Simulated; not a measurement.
# BH7OSSi (built from SMILES BS.O[SiH3]): search for a transition state

Aim: find the saddle point of a four-centre ligand exchange that is to form B1–O6, S2–H5 and break B1–S2, H5–O6, prove it by its vibrations, and relax downhill on both sides to see what it joins.

Program: an electronic-structure code, Gaussian basis. Level of theory: PBE0-D4, def2-SVP first, then def2-TZVP. These are calculated values, not measurements.

152 further runs of the same task are left out: 152 set aside as unsound or not needed.

## Step 1: The starting structure

The guess: 11 atoms, charge 0, spin multiplicity 1.

Atoms are counted from 1 here; the program's logs count them from 0.

Bond lengths: B1–S2 1.986 Å, B1–H3 1.178 Å, B1–H4 1.179 Å, B1–O6 1.538 Å, S2–H5 1.634 Å, S2–H8 1.332 Å, H5–O6 1.211 Å, O6–Si7 1.630 Å, Si7–H9 1.462 Å, Si7–H10 1.460 Å, Si7–H11 1.462 Å. Angles: S2–B1–H3 111.0°, S2–B1–H4 109.4°, S2–B1–O6 91.7°, H3–B1–H4 117.9°, H3–B1–O6 111.8°, H4–B1–O6 112.1°, B1–S2–H5 59.6°, B1–S2–H8 97.6°, H5–S2–H8 93.5°, S2–H5–O6 126.4°, B1–O6–H5 82.2°, B1–O6–Si7 139.2°, H5–O6–Si7 134.0°, O6–Si7–H9 110.5°, O6–Si7–H10 108.5°, O6–Si7–H11 100.3°, H9–Si7–H10 111.2°, H9–Si7–H11 112.3° and more.

Coordinates:

```tsv
atom	x (Å)	y (Å)	z (Å)
B1	-1.21340	0.11860	0.38710
S2	-1.12270	-1.56550	1.43600
H3	-1.39820	1.04520	1.09140
H4	-1.93920	-0.03010	-0.52950
H5	0.18370	-1.03280	0.61100
O6	0.26450	-0.00320	-0.02050
Si7	1.27280	0.53580	-1.18180
H8	-0.71280	-1.03470	2.58690
H9	0.80180	0.11970	-2.50190
H10	1.35570	1.99030	-1.08560
H11	2.50770	-0.14330	-0.79310
```

Distances that are to change: B1–O6 1.54 Å, S2–H5 1.63 Å, B1–S2 1.99 Å, H5–O6 1.21 Å.

## Step 2: Relaxing the guess with the reacting distances held

hold/in.yaml reads:

```yaml
crystal:
  periodic: [false, false, false]
  atoms:
    - {symbol: B, position_ang: [-1.213400, 0.118600, 0.387100]}
    - {symbol: S, position_ang: [-1.122700, -1.565500, 1.436000]}
    - {symbol: H, position_ang: [-1.398200, 1.045200, 1.091400]}
    - {symbol: H, position_ang: [-1.939200, -0.030100, -0.529500]}
    - {symbol: H, position_ang: [0.183700, -1.032800, 0.611000]}
    - {symbol: O, position_ang: [0.264500, -0.003200, -0.020500]}
    - {symbol: Si, position_ang: [1.272800, 0.535800, -1.181800]}
    - {symbol: H, position_ang: [-0.712800, -1.034700, 2.586900]}
    - {symbol: H, position_ang: [0.801800, 0.119700, -2.501900]}
    - {symbol: H, position_ang: [1.355700, 1.990300, -1.085600]}
    - {symbol: H, position_ang: [2.507700, -0.143300, -0.793100]}
basis:
  gaussian: {orbitals: def2-SVP}
hamiltonian: {xc: pbe0, dispersion: d4}
relax: {f_tol: 0.04, max_steps: 150, escape_saddle: false, constraints: [{distance: [0, 5]}, {distance: [1, 4]}, {distance: [0, 1]}, {distance: [4, 5]}]}
```

Command:

```
$ dft run in.yaml --threads 3 --pin off --events-out ev --progress --plain --max-ram 6092MiB
```

The runs that follow: Force constants to start from; Saddle search in the small basis; Saddle search in triple zeta; Checking the order of the point; Relaxing after a step of 0.30 Å one way along the mode; Relaxing after a step of 0.30 Å the other way along the mode.

Before running it: what results should come out? Wanted: imaginary mode; barrier from the start side; barrier from the end side; energy of the step; pairs that change; zero-point energy at the saddle.

As calculated:

| quantity | value |
| --- | --- |
| imaginary mode | 1170i cm⁻¹ |
| barrier from the start side | 49.5 kJ/mol |
| barrier from the end side | 71.2 kJ/mol |
| energy of the step | -21.7 kJ/mol |
| pairs that change | B1–O6 tightened, S2–H5 formed, B1–S2 broken, H5–O6 broken |
| zero-point energy at the saddle | 1.831 eV |

What this shows: The point has a single imaginary mode (1170i cm⁻¹), as a transition state must. It joins the planned start and end. At PBE0-D4/def2-TZVP the electronic barrier is 49.5 kJ/mol, about 20 kT at 298 K, and the step runs 21.7 kJ/mol downhill. With so stiff a mode tunnelling counts: Wigner's rough correction is a factor of 2.3 at 298 K. A step off the saddle overshot and began above it in energy, so the link to its end is likely but not proven. Lower complexes than these ends may exist.

Time and hardware: 160 of the runs behind this (inputs of 3 to 11 atoms) took 0.15 s to 4.7 min of wall time each (median 2.4 s), on 3 threads of Intel Xeon at 2.3 GHz. Among them: PBE0-D4/def2-SVP (5 runs, 11 atoms), 1.1 s to 1.8 min each; PBE0-D4/def2-TZVP relaxation (4 runs, 3 to 8 atoms), 0.96 to 20 s each; PBE0-D4/def2-TZVP vibrational analysis (7 runs, 3 to 11 atoms), 1.3 s to 2.7 min each; PBE0-D4/def2-TZVP (2 runs, 11 atoms), 57 s to 4.7 min each. This isn't a like-for-like benchmark. The hosts were shared, and the program was a development build.
